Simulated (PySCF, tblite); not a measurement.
**C4H8BClSi: geometry, infrared bands and NMR shifts**

What infrared bands and NMR shifts should C4H8BClSi (`[SiH3][C@@H]1BC=C(Cl)C1`) show?

Programs: tblite 0.8.0 and PySCF 2.14.0, with density-fitted response routines of our own. Each step states its level of theory. These are calculated values for one molecule in the gas phase, unless marked as measured. Atoms are numbered from 0 throughout.

## (1) Starting geometry

15 atoms, charge 0, multiplicity 1; geometry from: force field or distance geometry start.

Bonds of the start (Å): Si0–C1 1.89, C1–B2 1.56, B2–C3 1.54, C3–C4 1.34, C4–Cl5 1.75, C4–C6 1.50, C6–C1 1.55, Si0–H7 1.47, Si0–H8 1.47, Si0–H9 1.47, C1–H10 1.11, B2–H11 1.18, C3–H12 1.08, C6–H13 1.11, C6–H14 1.12.

## (2) Relaxing the molecule with GFN2-xTB

The job: settings as JSON, then the geometry in Å.

```
{"job": {"kind": "relax", "xc": "GFN2-xTB", "basis": "xTB"}, "charge": 0, "multiplicity": 1}
Si     2.115800     0.031900    -0.049800
C      0.360400    -0.484700    -0.522200
B     -0.403900     0.724000    -1.150600
C     -1.669700     0.963100    -0.304200
C     -1.672900     0.075400     0.704500
Cl    -2.954600     0.014300     1.896700
C     -0.497000    -0.857300     0.708000
H      2.843900     0.442400    -1.255500
H      2.052800     1.162200     0.890900
H      2.796400    -1.095000     0.593500
H      0.402800    -1.332400    -1.238000
H     -0.127400     1.307000    -2.138200
H     -2.441300     1.705300    -0.453400
H     -0.855500    -1.908100     0.621300
H      0.045700    -0.740200     1.675100
```

Launch:

```sh
> OMP_NUM_THREADS=1 python probes_run.py task.json out
```

The driver reads the jobs from task.json and runs them one after another.

Log:

```text
step      E/eV     max force
  0    -547.76648    0.841
  1    -547.80783    0.558
  2    -547.83157    0.442
  3    -547.84440    0.330
  4    -547.85294    0.209
  5    -547.85736    0.171
  6    -547.86097    0.130
  7    -547.86341    0.135
  8    -547.86525    0.103
  9    -547.86644    0.097
 10    -547.86742    0.082
 11    -547.86824    0.077
 12    -547.86894    0.061
 13    -547.86953    0.064
 14    -547.87004    0.057
 15    -547.87049    0.059
 16    -547.87091    0.061
 17    -547.87137    0.070
 18    -547.87197    0.076
 19    -547.87277    0.094
 20    -547.87366    0.082
 21    -547.87442    0.062
 22    -547.87496    0.054
 23    -547.87534    0.052
 24    -547.87566    0.047
 25    -547.87596    0.050
 26    -547.87621    0.047
 27    -547.87644    0.045
 28    -547.87667    0.051
 29    -547.87688    0.040
 30    -547.87706    0.047
 31    -547.87723    0.039
 32    -547.87748    0.043
 33    -547.87785    0.053
 34    -547.87832    0.047
 35    -547.87873    0.046
 36    -547.87900    0.042
 37    -547.87924    0.040
 38    -547.87959    0.053
 39    -547.88010    0.063
 40    -547.88062    0.054
 41    -547.88097    0.048
 42    -547.88123    0.044
 43    -547.88155    0.054
 44    -547.88203    0.065
 45    -547.88261    0.064
 46    -547.88312    0.046
 47    -547.88347    0.043
 48    -547.88378    0.058
 49    -547.88416    0.065
 50    -547.88458    0.050
 51    -547.88494    0.045
 52    -547.88519    0.042
 53    -547.88541    0.036
 54    -547.88566    0.038
 55    -547.88589    0.042
 56    -547.88609    0.048
 57    -547.88628    0.039
 58    -547.88649    0.036
 59    -547.88670    0.034
 60    -547.88687    0.032
 61    -547.88703    0.030
 62    -547.88717    0.031
 63    -547.88730    0.027
 64    -547.88739    0.022
 65    -547.88745    0.017
 66    -547.88749    0.017
 67    -547.88754    0.019
 68    -547.88759    0.016
 69    -547.88762    0.012
 70    -547.88763    0.006
```

Step by step: (not every step is listed)

```tsv
step	energy from step 0 (eV)	largest force (eV/Å)
0	0.0000	0.8405
1	-0.0413	0.5585
2	-0.0651	0.4425
3	-0.0779	0.3300
4	-0.0865	0.2087
5	-0.0909	0.1710
6	-0.0945	0.1299
7	-0.0969	0.1349
8	-0.0988	0.1034
13	-0.1031	0.0637
18	-0.1055	0.0765
23	-0.1089	0.0519
28	-0.1102	0.0514
33	-0.1114	0.0531
38	-0.1131	0.0527
43	-0.1151	0.0539
48	-0.1173	0.0582
53	-0.1189	0.0360
58	-0.1200	0.0359
63	-0.1208	0.0266
65	-0.1210	0.0173
66	-0.1210	0.0173
67	-0.1211	0.0187
68	-0.1211	0.0157
69	-0.1211	0.0117
70	-0.1211	0.0062
```

Close pairs (by a distance rule), those that changed most:

```tsv
bond	before (Å)	after (Å)	change (Å)
C4–Cl5	1.752	1.722	-0.029
Si0–C1	1.890	1.917	+0.027
C6–H14	1.115	1.093	-0.022
C6–H13	1.114	1.093	-0.020
C1–H10	1.110	1.091	-0.019
B2–H11	1.180	1.166	-0.013
C4–C6	1.501	1.490	-0.010
Si0–H8	1.472	1.464	-0.008
```

The next job starts from the end point, and lists it.

## (3) Harmonic vibrations with GFN2-xTB

The job: settings as JSON, then the geometry in Å.

```
{"job": {"kind": "ir", "xc": "GFN2-xTB", "basis": "xTB"}, "charge": 0, "multiplicity": 1}
Si     2.035384     0.120705     0.010511
C      0.328553    -0.522249    -0.578905
B     -0.458982     0.646407    -1.261363
C     -1.583087     1.015373    -0.284811
C     -1.570991     0.127740     0.719470
Cl    -2.641518     0.118963     2.068442
C     -0.532066    -0.936893     0.626554
H      2.854343     0.495710    -1.141755
H      1.861241     1.266420     0.905205
H      2.691076    -0.967392     0.747050
H      0.538486    -1.375882    -1.225057
H     -0.225753     1.136733    -2.293768
H     -2.309004     1.811911    -0.328074
H     -1.011912    -1.903155     0.448813
H      0.019816    -1.026403     1.565776
```

Log:

```text
mode    cm-1     km/mol
  1      55.1      0.05
  2     122.5      0.12
  3     140.9      0.16
  4     227.9      0.16
  5     290.2      0.82
  6     305.9      0.31
  7     419.0      3.71
  8     436.4      4.67
  9     511.6     30.30
 10     545.6     45.24
 11     625.5     13.08
 12     689.1     16.31
 13     732.7     23.58
 14     773.0    218.87
 15     786.2    358.07
 16     788.5    135.02
 17     793.0    219.87
 18     852.7     13.36
 19     875.7      5.15
 20     930.5     10.35
 21     957.6     19.53
 22    1009.8    153.89
 23    1030.0      7.72
 24    1079.2     41.79
 25    1118.5      3.43
 26    1145.1    138.69
 27    1211.5      0.91
 28    1237.9    109.48
 29    1286.1     36.92
 30    1449.4     17.04
 31    1582.8    171.52
 32    2224.0    302.47
 33    2262.5    272.30
 34    2275.1    306.14
 35    2675.9    168.36
 36    2935.3     11.44
 37    2958.6     43.18
 38    2966.8     28.35
 39    3099.2     31.16
```

The strongest bands and the atoms that carry them (share of the mass-weighted mode):

```tsv
cm⁻¹	km/mol	atoms
773	218.9	H7 52 %, H8 29 %
786	358.1	H9 42 %, H7 31 %, H8 13 %
793	219.9	H8 36 %, H9 32 %
1583	171.5	C4 54 %, C3 42 %
2224	302.5	H9 96 %
2262	272.3	H8 96 %
2275	306.1	H7 97 %
2676	168.4	H11 91 %
```

## (4) Shielding tensors: PBE0/pcSseg-1

Same as in step 3 but for these lines:

```diff
@@ -1,2 +1,2 @@
-{"job": {"kind": "ir", "xc": "GFN2-xTB", "basis": "xTB"}, "charge": 0, "multiplicity": 1}
+{"job": {"kind": "nmr", "xc": "PBE0", "basis": "pcSseg-1"}, "charge": 0, "multiplicity": 1}
 Si     2.035384     0.120705     0.010511
```

Method: GIAO PBE0/pcSseg-1 NMR shielding, non-relativistic, gas phase.

Log:

```text
coarse grid: 13640 points
cycle   1  E = -931.1147474572  dE =  8.300e-01  |g| = 4.708e-01  |ddm| = 3.578e+00
cycle   2  E = -931.0431152646  dE =  7.163e-02  |g| = 7.093e-01  |ddm| = 1.010e+00
cycle   3  E = -931.1704095881  dE = -1.273e-01  |g| = 1.002e-01  |ddm| = 7.164e-01
cycle   4  E = -931.1727675664  dE = -2.358e-03  |g| = 4.010e-02  |ddm| = 1.362e-01
cycle   5  E = -931.1731471126  dE = -3.795e-04  |g| = 1.193e-02  |ddm| = 5.063e-02
cycle   6  E = -931.1731824917  dE = -3.538e-05  |g| = 1.996e-03  |ddm| = 1.637e-02
cycle   7  E = -931.1731832592  dE = -7.675e-07  |g| = 5.339e-04  |ddm| = 2.454e-03
final grid: 122688 points
cycle   8  E = -931.2117215222  dE = -3.267e-05  |g| = 7.007e-03  |ddm| = 3.001e-02
cycle   9  E = -931.2117122776  dE =  9.245e-06  |g| = 9.040e-03  |ddm| = 1.618e-02
cycle  10  E = -931.2117336141  dE = -2.134e-05  |g| = 1.162e-03  |ddm| = 9.934e-03
cycle  11  E = -931.2117338554  dE = -2.413e-07  |g| = 3.878e-04  |ddm| = 1.394e-03
cycle  12  E = -931.2117338895  dE = -3.416e-08  |g| = 1.070e-04  |ddm| = 3.851e-04
cycle  13  E = -931.2117338925  dE = -2.925e-09  |g| = 2.202e-05  |ddm| = 1.420e-04
cycle  14  E = -931.2117338926  dE = -1.226e-10  |g| = 6.799e-06  |ddm| = 3.142e-05
converged SCF energy = -931.2117338926

GIAO shielding tensors (ppm)
atom      isotropic    diamagn.    paramagn.     s11        s22        s33       span
  0 Si     419.707     879.451    -459.744    384.743    405.178    469.200     84.458
  1 C      155.742     255.630     -99.888    136.524    154.911    175.792     39.268
  2 B       29.316     190.077    -160.761    -33.173      6.525    114.596    147.769
  3 C       41.169     253.593    -212.424    -52.050     24.666    150.892    202.942
  4 C       -5.975     258.092    -264.067   -121.230     11.814     91.492    212.722
  5 Cl     659.413    1145.758    -486.345    398.297    695.716    884.226    485.928
  6 C      135.707     249.880    -114.173    112.303    130.279    164.539     52.236
  7 H       27.668      28.646      -0.978     23.994     25.361     33.648      9.654
  8 H       28.345      28.930      -0.585     24.622     27.480     32.933      8.311
  9 H       27.643      28.899      -1.256     24.216     25.778     32.935      8.719
 10 H       29.777      31.546      -1.769     24.698     28.550     36.083     11.385
 11 H       24.602      29.904      -5.302     20.276     26.091     27.439      7.163
 12 H       24.742      30.842      -6.100     21.682     23.941     28.602      6.920
 13 H       28.627      30.190      -1.563     23.695     28.560     33.627      9.931
 14 H       29.241      31.431      -2.190     24.061     31.106     32.556      8.494
```

Run time: 28 s. Hardware: 1 thread of Arm Neoverse V1, shared host; peak memory 0.79 GiB.

Shifts follow as δ = σ(reference) − σ, with reference shieldings (ppm) from runs at the same level and on the same kind of geometry: 1H TMS 31.72, 13C TMS 186.9, 29Si TMS 349.2, 11B BF3·OEt2 100.1, 35Cl HCl 950. The references are single molecules in the gas phase. Atoms listed in one row are averaged.

```tsv
atoms	environment	σ (ppm)	δ (ppm)	δ scaled to CDCl3
C4	fully substituted alkene carbon	-6.0	192.9	186.4
C3	alkene CH	41.2	145.8	140.3
C6	allylic sp3 CH2	135.7	51.2	48.1
C1	sp3 CH bonded to B and Si	155.7	31.2	28.5
H11	hydrogen on a boron bonded to 2 C, in a 5-membered ring	24.60	7.12	–
H12	hydrogen on an alkene CH	24.74	6.98	6.68
H7, H8, H9	hydrogen on a silicon bonded to C	27.89	3.83	–
H13	hydrogen on an allylic sp3 CH2	28.63	3.09	3.02
H14	hydrogen on an allylic sp3 CH2	29.24	2.48	2.44
H10	hydrogen on an sp3 CH bonded to B and Si	29.78	1.94	1.93
Si0	silicon bonded to C, 3 H	419.7	-70.5	–
B2	boron bonded to 2 C, H, in a 5-membered ring	29.3	70.8	–
Cl5	chlorine bonded to C	659	290	–
```

The scaled column applies a straight-line fit of computed shieldings to shifts measured in CDCl3, with any fitted terms for Cl, Br or S neighbours (root-mean-square error 0.16 ppm for H, 1.9 ppm for C).

Charges from the same density, by scheme (e):

```tsv
atoms	Mulliken	IAO	Hirshfeld	ESP fit
Si0	0.49	0.61	0.32	0.33
C1	-0.74	-0.50	-0.17	-0.20
B2	0.42	0.10	0.12	0.26
C3	-0.20	-0.30	-0.14	-0.29
C4	-0.21	0.05	0.05	0.06
Cl5	-0.06	-0.01	-0.02	-0.07
C6	-0.07	-0.26	-0.07	-0.18
```

Mayer bond orders: Si0–C1 0.85, C1–B2 0.97, B2–C3 1.02, C3–C4 1.73, C4–Cl5 1.08, C4–C6 0.99, C6–C1 1.00.

Ring of atoms C1, B2, C3, C4, C6: NICS(0) 0.1, NICS(1) -4.1, NICS(1)zz -5.8 ppm (means of both faces).

## (5) Outcome

| quantity | value |
| --- | --- |
| strongest single infrared mode (GFN2-xTB) | 786 cm⁻¹, 358 km/mol |
| zero-point energy (GFN2-xTB) | 64.9 kcal/mol |
| 13C shifts against TMS (PBE0/pcSseg-1) | 192.9, 145.8, 51.2, 31.2 ppm |
| 1H shifts against TMS (PBE0/pcSseg-1, means over atoms taken as alike) | 7.12, 6.98, 3.83, 3.09, 2.48, 1.94 ppm |
| 29Si shifts against TMS (PBE0/pcSseg-1) | -70.5 ppm |
| 11B shifts against BF3·OEt2 (PBE0/pcSseg-1) | 70.8 ppm |
| 35Cl shifts against HCl (PBE0/pcSseg-1) | 290 ppm |

In words: Relaxing lowered the energy by 0.121 eV in 70 steps; the close pair that moved most is C4–Cl5, from 1.752 to 1.722 Å. No mode is imaginary among the 39: a minimum at this level. GFN2-xTB is a fitted tight-binding method: band positions and strengths are rough. Its intensities can rank the bands wrongly. At PBE0/pcSseg-1: The largest span, 486 ppm, is at Cl5, where the paramagnetic term is -486 ppm.
